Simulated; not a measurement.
# AlGeN (triplet): trial inputs and their diagnosis, part 2 of 2

Gaussian basis; the settings change from run to run.

**4. Summary**

What follows sums up all 2 parts.

```
attempt                    level          ended                                                                          cause    time
      1            BCCD(T)/6-31G  not converged  not converged in 300 cycles: update norm 1.508e-4, energy change -3.432e-6 eV    39 s
      2  CCSD(T) on ROHF/cc-pVDZ        refused                                                one atom lies on top of another  0.03 s
```

1 not converged, 1 refused.
